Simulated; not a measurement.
# H started at a bond centre in perovskite BaTiO3, 136 atoms, charge +1

Wanted: geometry and frontier levels of the defect cell, compared across PBEsol and HSE06.

Method: density functional theory, PAW datasets, plane waves.

### 1 Starting point

136 atoms (27 Ba, 27 Ti, 81 O, 1 H); a = 11.911 Å, b = 11.911 Å, c = 11.911 Å, α = 90.00°, β = 90.00°, γ = 90.00°. All atoms were shaken off their sites by about 0.02 Å along each axis. Defect site 1: (0.500, 0.500, 0.583).

The runs, in order: (2) PBEsol relaxation at the single k point (¼, ¼, ¼), on 1 × NVIDIA H100 80GB HBM3 with 4 threads of AMD EPYC 7R13; (3) HSE06 single point at the single k point (¼, ¼, ¼), on 1 × NVIDIA H100 80GB HBM3 with 4 threads of AMD EPYC 7R13.

### 2 PBEsol relaxation in the fixed cell

The input, in.yaml:

```yaml
crystal:
  lattice:
    - [11.910630, 0.000000, 0.000000]
    - [0.000000, 11.910630, 0.000000]
    - [0.000000, 0.000000, 11.910630]
  atoms:
    - { symbol: Ba, position: [0.001001, 0.996707, 0.995940] }
    - { symbol: Ba, position: [0.001343, 0.998172, 0.333745] }
    - { symbol: Ba, position: [0.999951, 0.002543, 0.667432] }
    - { symbol: Ba, position: [0.997354, 0.333231, 0.998716] }
    - { symbol: Ba, position: [0.997646, 0.333150, 0.336002] }
    - { symbol: Ba, position: [0.998797, 0.337336, 0.663802] }
    - { symbol: Ba, position: [0.000148, 0.665905, 0.998227] }
    - { symbol: Ba, position: [0.999518, 0.667227, 0.334929] }
    - { symbol: Ba, position: [0.000688, 0.668589, 0.666875] }
    - { symbol: Ba, position: [0.333711, 0.001203, 0.999134] }
    - { symbol: Ba, position: [0.332403, 0.998492, 0.331608] }
    - { symbol: Ba, position: [0.333415, 0.999816, 0.665527] }
    - { symbol: Ba, position: [0.333571, 0.330803, 0.999617] }
    - { symbol: Ba, position: [0.333052, 0.334836, 0.332498] }
    - { symbol: Ba, position: [0.333604, 0.336241, 0.667406] }
    - { symbol: Ba, position: [0.332510, 0.667947, 0.997754] }
    - { symbol: Ba, position: [0.335100, 0.665442, 0.331806] }
    - { symbol: Ba, position: [0.335987, 0.665202, 0.666165] }
    - { symbol: Ba, position: [0.666673, 0.999719, 0.996429] }
    - { symbol: Ba, position: [0.665338, 0.001088, 0.335976] }
    - { symbol: Ba, position: [0.670828, 0.003235, 0.664722] }
    - { symbol: Ba, position: [0.668914, 0.334998, 0.998852] }
    - { symbol: Ba, position: [0.665691, 0.330060, 0.331853] }
    - { symbol: Ba, position: [0.665982, 0.333683, 0.664885] }
    - { symbol: Ba, position: [0.665196, 0.667066, 0.003939] }
    - { symbol: Ba, position: [0.664892, 0.666062, 0.335883] }
    - { symbol: Ba, position: [0.667188, 0.666089, 0.665346] }
    - { symbol: Ti, position: [0.165189, 0.166805, 0.163736] }
    - { symbol: Ti, position: [0.165051, 0.164040, 0.500611] }
    - { symbol: Ti, position: [0.167314, 0.166768, 0.834682] }
    - { symbol: Ti, position: [0.170012, 0.497779, 0.167500] }
    - { symbol: Ti, position: [0.166464, 0.499349, 0.499225] }
    - { symbol: Ti, position: [0.165567, 0.502367, 0.832306] }
    - { symbol: Ti, position: [0.167618, 0.833894, 0.166693] }
    - { symbol: Ti, position: [0.166918, 0.832834, 0.497339] }
    - { symbol: Ti, position: [0.166909, 0.834054, 0.830063] }
    - { symbol: Ti, position: [0.498184, 0.166693, 0.166392] }
    - { symbol: Ti, position: [0.503389, 0.165523, 0.498106] }
    - { symbol: Ti, position: [0.500249, 0.166370, 0.832667] }
    - { symbol: Ti, position: [0.501548, 0.497641, 0.166537] }
    - { symbol: Ti, position: [0.498405, 0.502666, 0.470157] }
    - { symbol: Ti, position: [0.499480, 0.503998, 0.835123] }
    - { symbol: Ti, position: [0.499724, 0.830057, 0.166194] }
    - { symbol: Ti, position: [0.498353, 0.833255, 0.500763] }
    - { symbol: Ti, position: [0.500555, 0.833751, 0.831681] }
    - { symbol: Ti, position: [0.832012, 0.166665, 0.169438] }
    - { symbol: Ti, position: [0.832519, 0.165762, 0.498483] }
    - { symbol: Ti, position: [0.835060, 0.167399, 0.832843] }
    - { symbol: Ti, position: [0.831248, 0.502659, 0.165623] }
    - { symbol: Ti, position: [0.833927, 0.499660, 0.499152] }
    - { symbol: Ti, position: [0.830977, 0.499735, 0.833178] }
    - { symbol: Ti, position: [0.833889, 0.832602, 0.167651] }
    - { symbol: Ti, position: [0.834118, 0.833168, 0.498385] }
    - { symbol: Ti, position: [0.831577, 0.831291, 0.834636] }
    - { symbol: O, position: [0.163608, 0.166063, 0.995549] }
    - { symbol: O, position: [0.168446, 0.167552, 0.333124] }
    - { symbol: O, position: [0.166481, 0.164667, 0.669111] }
    - { symbol: O, position: [0.167716, 0.496991, 0.001430] }
    - { symbol: O, position: [0.165884, 0.499446, 0.332003] }
    - { symbol: O, position: [0.169317, 0.499175, 0.668610] }
    - { symbol: O, position: [0.167459, 0.832323, 0.000963] }
    - { symbol: O, position: [0.166421, 0.833210, 0.332217] }
    - { symbol: O, position: [0.164623, 0.835831, 0.667262] }
    - { symbol: O, position: [0.498454, 0.168972, 0.999493] }
    - { symbol: O, position: [0.499772, 0.165771, 0.334281] }
    - { symbol: O, position: [0.500388, 0.166175, 0.665863] }
    - { symbol: O, position: [0.501369, 0.500450, 0.999707] }
    - { symbol: O, position: [0.499517, 0.498042, 0.331638] }
    - { symbol: O, position: [0.500337, 0.500426, 0.696041] }
    - { symbol: O, position: [0.499569, 0.834201, 0.000692] }
    - { symbol: O, position: [0.499957, 0.833832, 0.335985] }
    - { symbol: O, position: [0.500716, 0.832870, 0.665627] }
    - { symbol: O, position: [0.833420, 0.169760, 0.001086] }
    - { symbol: O, position: [0.832874, 0.164755, 0.334314] }
    - { symbol: O, position: [0.829266, 0.165800, 0.667965] }
    - { symbol: O, position: [0.833783, 0.500504, 0.998461] }
    - { symbol: O, position: [0.835270, 0.501273, 0.333015] }
    - { symbol: O, position: [0.830398, 0.499263, 0.665441] }
    - { symbol: O, position: [0.832850, 0.831510, 0.001647] }
    - { symbol: O, position: [0.834415, 0.832396, 0.332043] }
    - { symbol: O, position: [0.832653, 0.832046, 0.666725] }
    - { symbol: O, position: [0.999517, 0.166625, 0.165969] }
    - { symbol: O, position: [0.002489, 0.169373, 0.499410] }
    - { symbol: O, position: [0.997534, 0.167081, 0.833706] }
    - { symbol: O, position: [0.997874, 0.500898, 0.165187] }
    - { symbol: O, position: [0.996762, 0.496771, 0.499999] }
    - { symbol: O, position: [0.999458, 0.500110, 0.836169] }
    - { symbol: O, position: [0.000694, 0.832047, 0.167387] }
    - { symbol: O, position: [0.000237, 0.833519, 0.498480] }
    - { symbol: O, position: [0.001908, 0.835281, 0.836921] }
    - { symbol: O, position: [0.336161, 0.166582, 0.169052] }
    - { symbol: O, position: [0.335839, 0.167920, 0.499372] }
    - { symbol: O, position: [0.334309, 0.169570, 0.830225] }
    - { symbol: O, position: [0.330244, 0.497240, 0.163800] }
    - { symbol: O, position: [0.333205, 0.500463, 0.499648] }
    - { symbol: O, position: [0.335200, 0.497160, 0.836210] }
    - { symbol: O, position: [0.334001, 0.832266, 0.166644] }
    - { symbol: O, position: [0.333291, 0.833553, 0.499300] }
    - { symbol: O, position: [0.334207, 0.832943, 0.830903] }
    - { symbol: O, position: [0.666889, 0.168695, 0.166368] }
    - { symbol: O, position: [0.672573, 0.168498, 0.500067] }
    - { symbol: O, position: [0.666927, 0.169704, 0.832530] }
    - { symbol: O, position: [0.666483, 0.502692, 0.165430] }
    - { symbol: O, position: [0.665762, 0.498228, 0.499028] }
    - { symbol: O, position: [0.664743, 0.502788, 0.830081] }
    - { symbol: O, position: [0.667236, 0.831802, 0.165951] }
    - { symbol: O, position: [0.667036, 0.831758, 0.504773] }
    - { symbol: O, position: [0.663419, 0.833549, 0.833878] }
    - { symbol: O, position: [0.165566, 0.999066, 0.164043] }
    - { symbol: O, position: [0.170051, 0.999667, 0.500800] }
    - { symbol: O, position: [0.168054, 0.002507, 0.834620] }
    - { symbol: O, position: [0.167285, 0.334307, 0.170499] }
    - { symbol: O, position: [0.167237, 0.331922, 0.501043] }
    - { symbol: O, position: [0.167684, 0.334816, 0.832282] }
    - { symbol: O, position: [0.168435, 0.666176, 0.168116] }
    - { symbol: O, position: [0.166735, 0.666973, 0.500223] }
    - { symbol: O, position: [0.167834, 0.671756, 0.834350] }
    - { symbol: O, position: [0.500538, 0.998992, 0.169102] }
    - { symbol: O, position: [0.499452, 0.000387, 0.501159] }
    - { symbol: O, position: [0.502733, 0.997361, 0.834058] }
    - { symbol: O, position: [0.498981, 0.333085, 0.169418] }
    - { symbol: O, position: [0.502217, 0.329836, 0.498741] }
    - { symbol: O, position: [0.500928, 0.332964, 0.830703] }
    - { symbol: O, position: [0.502650, 0.667368, 0.163661] }
    - { symbol: O, position: [0.500517, 0.667633, 0.500178] }
    - { symbol: O, position: [0.498606, 0.667018, 0.832998] }
    - { symbol: O, position: [0.832342, 0.000879, 0.166091] }
    - { symbol: O, position: [0.832277, 0.001568, 0.498861] }
    - { symbol: O, position: [0.833008, 0.997486, 0.833680] }
    - { symbol: O, position: [0.832340, 0.333657, 0.165741] }
    - { symbol: O, position: [0.832290, 0.336718, 0.500128] }
    - { symbol: O, position: [0.835737, 0.332563, 0.833725] }
    - { symbol: O, position: [0.833782, 0.667405, 0.169400] }
    - { symbol: O, position: [0.834537, 0.668801, 0.500709] }
    - { symbol: O, position: [0.831462, 0.666982, 0.833284] }
    - { symbol: H, position: [0.499674, 0.500563, 0.582804] }
  symmetry: { detect: false }
kpoints:
  mp_grid: { grid: [1, 1, 1], shift: [0.25, 0.25, 0.25] }
hamiltonian:
  xc: pbesol
total_charge: 1
scf:
  occupations: { method: fermi_dirac, width: 0.01 }
relax:
  f_tol: 0.03
  max_steps: 80
  escape_saddle: false
  adjacent_minimum: "off"
output:
  forces: true
  eigenvalues: true
  populations: true
  charged_corrections: { epsilon: 300 }
```

Command:

```
$ dft run in.yaml --threads 4 --pin off --max-ram 42750MiB --runs-dir r --events-out ev --progress --plain --backend cuda --devices 0, --max-vram 37GiB
```

The runs that follow: HSE06 on the final geometry.

Before running it: what results should come out? Wanted: for each run, top filled to lowest empty.

As calculated:

```
             level           time  top filled to lowest empty (eV)
PBEsol, relaxation  1.8 min (GPU)                             2.46
             HSE06  4.2 min (GPU)                             3.97
```

| quantity | value |
| --- | --- |
| relaxation | 15 recorded steps, 7.51 eV gained |
| largest shift | 1.20 Å (H136) |

**What this shows.** The relaxation lowers the energy by 7.51 eV; the largest shift is 1.20 Å (H136). At the same k points, PBEsol gives a spacing 1.51 eV smaller than the 3.97 eV of HSE06. In a defect cell this spacing can involve defect levels, so it need not be the gap.
